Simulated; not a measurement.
# SiMo6: one candidate of a structure search, part 3 of 3

Where does this trial cell of SiMo6 go when cell and atoms are let free?

DFT PBE, scalar-relativistic, plane waves, PAW. The steps go on from the part before.

## 4. Spin check on a coarse mesh

The input, input.yaml:

```yaml
crystal:
  lattice:
    - [6.0125181565, 0.0, 0.0]
    - [0.0, 6.0125181565, 0.0]
    - [0.0, 0.0, 6.0125181565]
  atoms:
    - { symbol: Si, position: [0.0, 0.0, 0.0] }
    - { symbol: Mo, position: [0.5, 0.5, 0.2002276157], spin: 1.0 }
    - { symbol: Mo, position: [0.5, 0.5, 0.7997723843], spin: 1.0 }
    - { symbol: Mo, position: [0.2002276157, 0.5, 0.5], spin: 1.0 }
    - { symbol: Mo, position: [0.7997723843, 0.5, 0.5], spin: 1.0 }
    - { symbol: Mo, position: [0.5, 0.2002276157, 0.5], spin: 1.0 }
    - { symbol: Mo, position: [0.5, 0.7997723843, 0.5], spin: 1.0 }
basis:
  ecutwfc: 420
kpoints:
  mp_grid: { grid: [4, 4, 4] }
hamiltonian:
  xc: pbe
scf:
  occupations: { method: gaussian, width: 0.1 }
  lower_state_search: "off"
output:
  forces: true
  stress: true
  eigenvalues: true
  populations: true
magnetization:
  spin_polarized: true
```

Command:

```bash
$ dft run input.yaml --threads 1 --pin off --max-ram 2048MiB --backend cpu --events-out ev --progress --plain --runs-dir out
```

Log, cut to the lines that bear on the results:

```text
[...]
SCF converged after 16 iterations
Magnetization: -0.0000 μB (44.0000 up, 44.0000 down)
Absolute magnetization: 0.0000 μB (∫|ρ↑−ρ↓|, with the PAW one-centre terms)
Spin contamination: 0.0000 ħ² per cell (⟨S²⟩ above its minimum at these occupations)
[...]
Free energy (F): -30354.120669 eV
[...]
E sigma→0 (E₀):  -30354.096992 eV
Entropy (-TS):   -0.047355 eV (-6.765 meV/atom)
Fermi energy:    7.302383 eV
[...]
       -0.000000       0.000000      -0.019574
  P = ⅓ Tr σ = -0.0196 GPa (-0.196 kbar)
--- Band table (eV; the first three rows and the last of 20) ---
[...]
--- Löwdin populations: 7 sites ---
  site symbol       q [e]    m [muB]
     0     Si      4.1381     0.0000
     1     Mo     13.9243    -0.0000
     2     Mo     13.9243    -0.0000
     3     Mo     13.9243    -0.0000
     4     Mo     13.9243    -0.0000
     5     Mo     13.9243    -0.0000
     6     Mo     13.9243    -0.0000
  spilling = 0.003589 (of n_electrons = 88.000000)
```

Run time: 34 s. Hardware: 1 thread of Arm Neoverse V1, shared host; peak memory 0.56 GiB.

Site by site:

| atom | Löwdin electrons |
| --- | --- |
| Si1 | 4.14 |
| Mo2 | 13.92 |
| Mo3 | 13.92 |
| Mo4 | 13.92 |
| Mo5 | 13.92 |
| Mo6 | 13.92 |
| Mo7 | 13.92 |

The Löwdin counts miss 0.32 of the 88 electrons, which the atomic orbitals do not span, so they are no charges.

The same cell is solved with trial moments on Mo. The largest site moment that stays is 0.00 μB and the cell's total 0.00 μB. The workflow keeps spin only above 0.25 μB on a site, so the next run goes without spin.

## 5. Full relaxation

The end of the coarse run is made exact in the group found at a tolerance of 0.06 Å and reduced to its primitive cell.

The input, input.yaml:

```yaml
crystal:
  lattice:
    - [6.0125181565, 0.0, 0.0]
    - [0.0, 6.0125181565, 0.0]
    - [0.0, 0.0, 6.0125181565]
  atoms:
    - { symbol: Si, position: [0.0, 0.0, 0.0] }
    - { symbol: Mo, position: [0.5, 0.5, 0.2002276157] }
    - { symbol: Mo, position: [0.5, 0.5, 0.7997723843] }
    - { symbol: Mo, position: [0.2002276157, 0.5, 0.5] }
    - { symbol: Mo, position: [0.7997723843, 0.5, 0.5] }
    - { symbol: Mo, position: [0.5, 0.2002276157, 0.5] }
    - { symbol: Mo, position: [0.5, 0.7997723843, 0.5] }
basis:
  ecutwfc: 420
kpoints:
  mp_grid: { grid: [6, 6, 6] }
hamiltonian:
  xc: pbe
scf:
  occupations: { method: gaussian, width: 0.1 }
output:
  forces: true
  stress: true
  eigenvalues: true
relax:
  adjacent_minimum: "off"
  f_tol: 0.01
  max_steps: 80
  cell: { stress_tol: 0.05 }
```

Command:

```bash
$ dft run input.yaml --threads 1 --pin off --max-ram 2048MiB --backend cpu --events-out ev --progress --plain --runs-dir out
```

Log:

```text
Warning: RAYON_NUM_THREADS=1 ignored (pool sized by the plan → 1); use --threads N
Engine: dft, aarch64-unknown-linux-gnu
Pseudopotentials: kind: paw
Pseudopotential: Si, paw, valence charge 4, recommended cutoff 420 eV (normal), Si.paw
Pseudopotential: Mo, paw, valence charge 14, recommended cutoff 420 eV (normal), Mo.paw
Functional definition: PBE
  parameter kappa = 0.804
  parameter beta = 0.06672455060314922
  exchange = pbe_x(kappa = kappa, mu = beta*pi^2/3)
  correlation = pbe_c(beta = beta)
Crystal: 7 atoms, lattice volume = 217.355 Å³
Basis set: ecut = 420 eV, 4169 PW (Γ), exchange–correlation on 90×90×90 points (8 copies of the dense FFT grid, shifted against one another)
Bands: 53, of which v1, the nominal top of the filled ones, is band 44 counted from 1 (43 counted from 0)
Symmetry: 48 space group operations
Space group: Pm-3m (ITA 221), of the structure as read, at distance tolerance 6.0e-5 Å
k-points: 20 of 216
Non-local potential: Si, projectors of the file, l = 0: 2, l = 1: 2, l = 2: 2
Non-local potential: Mo, projectors of the file, l = 0: 3, l = 1: 2, l = 2: 2, l = 3: 1
PAW form: soft (Blöchl's): semilocal exchange-correlation on the pseudo side does not see the compensation charge
PAW one-centre angular grid: Si, 110 points (default); XC on 64 Gauss nodes
PAW one-centre angular grid: Mo, 590 points (default); XC on 64 Gauss nodes
Initial density: superposition of atomic densities (neutral atoms: chi_scale 0, normalization atom), corrected by the library's trained network
Initial wavefunctions: pseudopotential atomic-orbital guess
Functional: x = pbe(κ = 0.804, μ = 0.2195149727645171), c = pbe(β = 0.06672455060314922)
SCF iter   1: F=—  HF=-30354.253047 eV  |F-HF|=—  |Δ(HF+E_count)|=         —  Δρ=1.45e-2  dr2=9.33e-1  ethr=1.77e-3  ⟨swp⟩=6.5  Hψ=3679  notcnv=0
preconditioner: auto → LDOS  [metal: Δε(μ)=0.056 eV  Ē_g=3.035 eV  σ=0.100 eV  W_gap=0.29  n_scr=56 (ndim 8)  ℏωp=15.9 eV  f_vac=0.064  D(μ)=7.05/eV (n_scr^D=56)  β→1.0]
SCF iter   2: F=—  HF=-30354.186338 eV  |F-HF|=—  |Δ(HF+E_count)|=   6.67e-2  Δρ=6.60e-3  dr2=2.61e-1  ethr=1.06e-3  ⟨swp⟩=2.9  Hψ=1810  notcnv=0  defer=48
SCF iter   3: F=—  HF=-30354.165183 eV  |F-HF|=—  |Δ(HF+E_count)|=   2.12e-2  Δρ=4.36e-3  dr2=1.47e-1  ethr=2.97e-4  ⟨swp⟩=2.5  Hψ=1799  notcnv=0  defer=48
SCF iter   4: F=—  HF=-30354.135285 eV  |F-HF|=—  |Δ(HF+E_count)|=   2.99e-2  Δρ=1.34e-3  dr2=1.50e-2  ethr=1.67e-4  ⟨swp⟩=2.1  Hψ=1539  notcnv=0  defer=37
SCF iter   5: F=—  HF=-30354.132634 eV  |F-HF|=—  |Δ(HF+E_count)|=   2.65e-3  Δρ=3.65e-4  dr2=6.60e-4  ethr=1.71e-5  ⟨swp⟩=2.0  Hψ=1402  notcnv=0  defer=37
SCF iter   6: F=—  HF=-30354.132584 eV  |F-HF|=—  |Δ(HF+E_count)|=   5.06e-5  Δρ=6.17e-5  dr2=9.90e-6  ethr=7.50e-7  ⟨swp⟩=2.0  Hψ=1405  notcnv=0  defer=37
SCF iter   7: F=—  HF=-30354.132440 eV  |F-HF|=—  |Δ(HF+E_count)|=   1.44e-4  Δρ=1.45e-5  dr2=3.28e-7  ethr=1.13e-8  ⟨swp⟩=2.1  Hψ=1447  notcnv=0  defer=37
SCF iter   8: F=-30354.132440 eV  HF=-30354.132440 eV  |F-HF|=1.18e-8  |Δ(HF+E_count)|=   1.41e-7  Δρ=3.25e-6  dr2=2.74e-8  ethr=1.14e-10  ⟨swp⟩=11.2  Hψ=4230  notcnv=0
SCF 1 converged in 8 iterations: F = -30354.132440 eV  dr2 = 2.74e-8
relax step   1: F+E_penalty+E_count = -30354.13244022 eV  Δ(F+E_penalty+E_count) = +0.000e0 eV  max|allowed force component| = 2.082e-2 eV/Å  Δτ_max = 0.0000 Å  P = +0.136 GPa  Ω = 217.355 Å³  (8 SCF iters, dr2 threshold 1.00e-7 eV, accepted)
Crystal: 7 atoms, lattice volume = 217.801 Å³
Basis set: ecut = 420 eV, 4337 PW (Γ), exchange–correlation on 90×90×90 points (8 copies of the dense FFT grid, shifted against one another)
Initial density: handed on by an earlier stage of this run
Initial wavefunctions: those handed on with the density
iter 1 solved again at ethr=4.44e-7 eV; its pass at ethr=3.10e-3 eV (dr2=3.91e-4 eV) is discarded
SCF iter   1: F=—  HF=-30354.132738 eV  |F-HF|=—  |Δ(HF+E_count)|=         —  Δρ=2.15e-4  dr2=4.14e-4  ethr=4.44e-7  ⟨swp⟩=2.5  Hψ=4305  notcnv=0
preconditioner: auto → LDOS  [metal: Δε(μ)=0.027 eV  Ē_g=3.030 eV  σ=0.100 eV  W_gap=0.15  n_scr=56 (ndim 8)  ℏωp=15.9 eV  f_vac=0.051  D(μ)=6.95/eV (n_scr^D=56)  β→1.0]
SCF iter   2: F=—  HF=-30354.132744 eV  |F-HF|=—  |Δ(HF+E_count)|=   6.29e-6  Δρ=2.06e-4  dr2=3.33e-4  ethr=4.44e-7  ⟨swp⟩=2.0  Hψ=1622  notcnv=0
SCF iter   3: F=—  HF=-30354.132679 eV  |F-HF|=—  |Δ(HF+E_count)|=   6.55e-5  Δρ=3.80e-5  dr2=6.95e-6  ethr=3.78e-7  ⟨swp⟩=2.0  Hψ=1415  notcnv=0
SCF iter   4: F=—  HF=-30354.132526 eV  |F-HF|=—  |Δ(HF+E_count)|=   1.52e-4  Δρ=9.10e-6  dr2=2.80e-7  ethr=7.90e-9  ⟨swp⟩=2.0  Hψ=1447  notcnv=0
SCF iter   5: F=-30354.132526 eV  HF=-30354.132526 eV  |F-HF|=8.61e-9  |Δ(HF+E_count)|=   8.12e-8  Δρ=3.32e-6  dr2=2.30e-8  ethr=5.23e-11  ⟨swp⟩=5.0  Hψ=3489  notcnv=0
SCF 2 converged in 5 iterations: F = -30354.132526 eV  dr2 = 2.30e-8
relax step   2: F+E_penalty+E_count = -30354.13252628 eV  Δ(F+E_penalty+E_count) = -8.606e-5 eV  max|allowed force component| = 1.612e-2 eV/Å  Δτ_max = 0.0004 Å  P = -0.037 GPa  Ω = 217.801 Å³  energy of the carried Pulay correction = -5.656e-5 eV  (5 SCF iters, dr2 threshold 4.61e-8 eV, accepted)
Crystal: 7 atoms, lattice volume = 217.719 Å³
iter 1 solved again at ethr=3.07e-8 eV; its pass at ethr=3.10e-3 eV (dr2=2.70e-5 eV) is discarded
SCF iter   1: F=—  HF=-30354.132718 eV  |F-HF|=—  |Δ(HF+E_count)|=         —  Δρ=6.99e-5  dr2=3.08e-5  ethr=3.07e-8  ⟨swp⟩=2.5  Hψ=4470  notcnv=0
preconditioner: auto → LDOS  [metal: Δε(μ)=0.027 eV  Ē_g=3.033 eV  σ=0.100 eV  W_gap=0.15  n_scr=56 (ndim 8)  ℏωp=15.9 eV  f_vac=0.051  D(μ)=6.90/eV (n_scr^D=56)  β→1.0]
SCF iter   2: F=—  HF=-30354.132712 eV  |F-HF|=—  |Δ(HF+E_count)|=   6.36e-6  Δρ=6.48e-5  dr2=3.12e-5  ethr=3.07e-8  ⟨swp⟩=2.1  Hψ=1625  notcnv=0
SCF iter   3: F=—  HF=-30354.132705 eV  |F-HF|=—  |Δ(HF+E_count)|=   6.61e-6  Δρ=1.43e-5  dr2=1.32e-6  ethr=3.07e-8  ⟨swp⟩=2.1  Hψ=1609  notcnv=0
SCF iter   4: F=—  HF=-30354.132559 eV  |F-HF|=—  |Δ(HF+E_count)|=   1.46e-4  Δρ=3.30e-6  dr2=3.80e-8  ethr=1.50e-9  ⟨swp⟩=2.0  Hψ=1558  notcnv=0
SCF iter   5: F=-30354.132559 eV  HF=-30354.132559 eV  |F-HF|=6.55e-11  |Δ(HF+E_count)|=   1.78e-9  Δρ=6.89e-7  dr2=8.52e-10  ethr=1.85e-11  ⟨swp⟩=4.6  Hψ=3362  notcnv=0
SCF 3 converged in 5 iterations: F = -30354.132559 eV  dr2 = 8.52e-10
relax step   3: F+E_penalty+E_count = -30354.13255904 eV  Δ(F+E_penalty+E_count) = -3.276e-5 eV  max|allowed force component| = 4.660e-3 eV/Å  Δτ_max = 0.0002 Å  P = +0.004 GPa  Ω = 217.719 Å³  energy of the carried Pulay correction = -4.628e-5 eV  (5 SCF iters, dr2 threshold 1.62e-8 eV, accepted)
Initial wavefunctions: pseudopotential atomic-orbital guess (no wavefunctions were taken with the density)
iter 1 solved again at ethr=2.77e-7 eV; its pass at ethr=3.10e-3 eV (dr2=2.43e-4 eV) is discarded
SCF iter   1: F=—  HF=-30354.132641 eV  |F-HF|=—  |Δ(HF+E_count)|=         —  Δρ=4.49e-5  dr2=9.79e-8  ethr=2.77e-7  ⟨swp⟩=4.0  Hψ=6798  notcnv=0
eigensolver tolerance schedule: the retry pair's looser diagonalisation over-reported the residual by 2485.69 of it (diagonalisation noise at 0.28 of the residual, at the tolerance the schedule requests for it); recorded, not acted on — ethr = c·dr2/N_el stays at c = 1.0e-1
preconditioner: auto → LDOS  [metal: Δε(μ)=0.027 eV  Ē_g=3.032 eV  σ=0.100 eV  W_gap=0.15  n_scr=56 (ndim 8)  ℏωp=15.9 eV  f_vac=0.051  D(μ)=6.91/eV (n_scr^D=56)  β→1.0]
SCF iter   2: F=—  HF=-30354.132619 eV  |F-HF|=—  |Δ(HF+E_count)|=   2.16e-5  Δρ=1.76e-6  dr2=6.45e-9  ethr=1.11e-10  ⟨swp⟩=3.0  Hψ=2128  notcnv=0
SCF iter   3: F=—  HF=-30354.132619 eV  |F-HF|=—  |Δ(HF+E_count)|=  5.86e-10  Δρ=1.06e-6  dr2=3.05e-9  ethr=7.33e-12  ⟨swp⟩=2.0  Hψ=1851  notcnv=0
SCF iter   4: F=—  HF=-30354.132619 eV  |F-HF|=—  |Δ(HF+E_count)|=  5.28e-10  Δρ=2.40e-7  dr2=1.63e-10  ethr=3.46e-12  ⟨swp⟩=2.0  Hψ=1497  notcnv=0
SCF iter   5: F=-30354.132619 eV  HF=-30354.132619 eV  |F-HF|=1.46e-11  |Δ(HF+E_count)|=  2.18e-11  Δρ=8.40e-8  dr2=3.68e-11  ethr=1.00e-12  ⟨swp⟩=7.0  Hψ=3847  notcnv=0
SCF 4 converged in 5 iterations: F = -30354.132619 eV  dr2 = 3.68e-11
relax step   4: F+E_penalty+E_count = -30354.13261914 eV  Δ(F+E_penalty+E_count) = -6.010e-5 eV  max|allowed force component| = 4.664e-3 eV/Å  Δτ_max = 0.0000 Å  P = +0.003 GPa  Ω = 217.719 Å³  stress off target by 3.47e-3 GPa  SCF on the basis re-selected at this cell (its energy is not comparable with the rows above)  (5 SCF iters)
basis re-selected at this cell: Δ(F+E_penalty+E_count) = -6.010e-5 eV, ΔP = -0.000 GPa vs the last step (what re-selecting the basis moved, of the pressure what is left beyond the Pulay correction that the steps carried, after the strain that the cell walked since its last selection, with what the two solves' SCF thresholds leave and, on support functions, any second-order correction that the steps lacked; it is no measure of the basis error at this ecutwfc). This SCF's stress stands 3.47e-3 GPa from its target on what of the cell is left free (relax.cell.stress_tol is 5.00e-2 GPa) and its largest allowed force component is 4.66e-3 eV/Å (relax.f_tol is 1.00e-2 eV/Å): within both
SCF converged after 5 iterations
Free energy (F): -30354.132619 eV
Harris-Foulkes:  -30354.132619 eV  (|F-HF|=1.46e-11)
Internal energy: -30354.098071 eV  (E = F + TS)
E sigma→0 (E₀):  -30354.115345 eV
Entropy (-TS):   -0.034548 eV (-4.935 meV/atom)
Fermi energy:    7.346709 eV
--- Per-component energies (eV) ---
  E_band       = -1388.111201
  E_kinetic    = 2683.168559
  E_local      = -13046.703316  (includes V_loc(G=0)·N_el)
  E_nonlocal   = 906.024395
  E_hartree    = 5172.539134
  E_xc         = -1140.637579
  E_vxc        = -1399.497284  (∫ρ·V_xc dr)
  E_paw        = -19726.755972  (= ΣΔE_a)
  E_vpaw       = -876.182390  (= ΣTr[D̂ρ^β])
  E_aug_tail   = 0.000271  (compensation charges beyond the density's cutoff)
  E_ewald      = -5201.733562
  E_smearing   = -0.034548  (= −TS)
  E_closure    = 0.000000  (closes the sum)
  Σ components = -30354.132619   (vs F -30354.132619, Δ=0.00e0)
--- Forces (eV/Å), atoms counted from 1 ---
  atom   1  Si    -0.00000000     0.00000000    -0.00000000
  atom   2  Mo    -0.00000000    -0.00000000     0.00466373
  atom   3  Mo     0.00000000     0.00000000    -0.00466373
  atom   4  Mo     0.00466373    -0.00000000     0.00000000
  atom   5  Mo    -0.00466373     0.00000000     0.00000000
  atom   6  Mo     0.00000000     0.00466373     0.00000000
  atom   7  Mo    -0.00000000    -0.00466373    -0.00000000
  max |Σ_I F_I| component: 6.88e-17 eV/Å
--- Stress (GPa, compression-positive) ---
        0.003470       0.000000      -0.000000
        0.000000       0.003470       0.000000
       -0.000000       0.000000       0.003470
  P = ⅓ Tr σ = 0.0035 GPa (0.035 kbar)
--- Band table (eV; the first three rows and the last of 20) ---
  k-point 0: bands = ["-53.1776", "-52.8268", "-52.8268", "-52.7263", "-52.7263", "-52.7263", "-28.6510", "-27.4236", "-27.4236", "-27.4236", "-27.3516", "-27.3516", "-27.3516", "-27.2982", "-27.2982", "-26.9556", "-26.9556", "-26.9556", "-26.4138", "-26.4138", "-26.4138", "-26.1454", "-26.1454", "-26.1454", "0.9639", "1.8222", "4.6330", "4.7050", "4.7050", "4.7050", "5.4251", "5.4364", "5.4364", "5.5776", "5.5776", "5.5776", "6.3176", "6.3176", "6.3176", "6.9948", "6.9948", "6.9948", "7.2236", "7.2236", "8.2347", "8.2347", "8.2347", "8.2819", "8.2819", "8.2819", "8.9489", "8.9489", "8.9489"]
  k-point 1: bands = ["-53.1682", "-52.8618", "-52.8268", "-52.7263", "-52.7263", "-52.7008", "-28.6112", "-27.6423", "-27.4268", "-27.4268", "-27.3583", "-27.3583", "-27.3515", "-27.2982", "-27.1051", "-26.9556", "-26.9333", "-26.9333", "-26.4332", "-26.4332", "-26.4138", "-26.1602", "-26.1382", "-26.1382", "0.9899", "1.9425", "4.4988", "4.6815", "4.7116", "4.7116", "5.3297", "5.4306", "5.4306", "5.4559", "5.5272", "5.6560", "6.2967", "6.4936", "6.4936", "6.9173", "7.0115", "7.0115", "7.1230", "7.2243", "7.9683", "7.9683", "8.0151", "8.3961", "8.6910", "8.6910", "8.8838", "8.9262", "8.9262"]
  k-point 2: bands = ["-53.1455", "-52.9164", "-52.8268", "-52.7263", "-52.7263", "-52.6688", "-28.5061", "-27.8953", "-27.4342", "-27.4342", "-27.3688", "-27.3688", "-27.3515", "-27.2982", "-26.9556", "-26.9241", "-26.8872", "-26.8872", "-26.4739", "-26.4739", "-26.4138", "-26.1945", "-26.1257", "-26.1257", "1.0426", "2.2383", "4.2433", "4.5021", "4.7233", "4.7233", "5.2180", "5.2411", "5.2411", "5.6121", "5.7348", "5.7633", "6.2394", "6.5762", "6.6626", "6.6626", "7.1138", "7.1148", "7.1148", "7.2262", "7.5750", "7.8774", "7.8774", "8.6525", "8.6924", "8.8249", "8.8249", "9.2336", "9.2336"]
  k-point 19: bands = ["-52.9700", "-52.9430", "-52.9430", "-52.9430", "-52.6054", "-52.6054", "-27.9972", "-27.9972", "-27.9972", "-27.5102", "-27.5102", "-27.5102", "-27.4304", "-26.7841", "-26.7841", "-26.7841", "-26.7181", "-26.7181", "-26.7181", "-26.5936", "-26.5936", "-26.5936", "-25.9415", "-25.9415", "1.1223", "4.0987", "4.0987", "4.0987", "4.4973", "4.8680", "4.8680", "4.8680", "4.9204", "6.2233", "6.4374", "6.4374", "6.4479", "6.4479", "6.4479", "6.6275", "6.6275", "6.6275", "6.8107", "6.8107", "6.8107", "7.9836", "7.9836", "7.9836", "8.7688", "8.7688", "8.7688", "8.9826", "8.9826"]
--- Relaxed structure (3 steps of the walk, 3 accepted, 1 SCFs on fresh bases) ---
  F+E_penalty+E_count = -30354.13261914 eV   max|allowed force component| = 4.664e-3 eV/Å   (the final SCF, on the basis selected at the relaxed cell)
  cell:  # Å, volume = 217.7195 Å³
    - [6.015879106834253, -8.827178911774832e-35, -8.024708101613482e-36]
    - [-1.0432120532097527e-34, 6.015879106834253, 8.024708101613482e-36]
    - [8.024708101613482e-36, 8.024708101613482e-36, 6.015879106834253]
  atoms:
    - { symbol: Si, position: [-5.796133107141173e-21, -2.5760591587293994e-21, -2.576059158729395e-21] }
    - { symbol: Mo, position: [0.5, 0.5, 0.20020514779208295] }
    - { symbol: Mo, position: [0.5, 0.5, 0.7997948522079171] }
    - { symbol: Mo, position: [0.20020514779208295, 0.5, 0.5] }
    - { symbol: Mo, position: [0.7997948522079171, 0.5, 0.5] }
    - { symbol: Mo, position: [0.5, 0.20020514779208295, 0.5] }
    - { symbol: Mo, position: [0.5, 0.7997948522079171, 0.5] }
```

Run time: 60 s. Hardware: 1 thread of Arm Neoverse V1, shared host; peak memory 0.52 GiB.

The steps of the relaxation:

```
step  energy from step 1 (eV/cell)  largest force component (eV/Å)  pressure (GPa)  volume (Å³)
   1                        0.0000                          0.0208            0.14       217.35
   2                       -0.0001                          0.0161           -0.04       217.80
   3                       -0.0001                          0.0047            0.00       217.72
   4                       -0.0002                          0.0047            0.00       217.72
```

Step 1 is the start. Step 4 repeats the geometry before it on a plane-wave basis chosen anew for that cell, so its energy need not be comparable with the rows above.

|  | before | after | change |
| --- | --- | --- | --- |
| a (Å) | 6.013 | 6.016 | +0.1 % |
| b (Å) | 6.013 | 6.016 | +0.1 % |
| c (Å) | 6.013 | 6.016 | +0.1 % |
| volume (Å³/atom) | 31.05 | 31.10 | +0.2 % |
| shortest distance (Å) | 2.408 | 2.409 | 0.0 % |
| space group (0.01 Å) | Pm-3m | Pm-3m | same |

The run keeps the 48 symmetry operations of the start, so it could not have lowered the symmetry.

## 6. What came out

This closing draws on all 3 parts. Changes of volume or cell count from the first structure of part 1.

```
                              quantity                                                                      value
symmetry at the end (tolerance 0.05 Å)                                                space group Pm-3m (No. 221)
                     conventional cell  a = 6.016 Å, b = 6.016 Å, c = 6.016 Å, α = 90.00°, β = 90.00°, γ = 90.00°
                                volume                                                              31.10 Å³/atom
              energy over the elements                                                              +2.55 eV/atom
                       gap on the mesh                                                               none (metal)
```

What this shows: The space group Pm-3m (No. 221) is kept, and the volume per atom grows by 84.3 % from the first guess. The formation energy is positive, so the separate elements lie lower. No finished test with a distortion of lower symmetry is shown, so the end may be a saddle point. Where forces pass 15 eV/Å atoms stand far too close, the PAW spheres overlap strongly and those numbers are rough. Other magnetic orders were not searched.
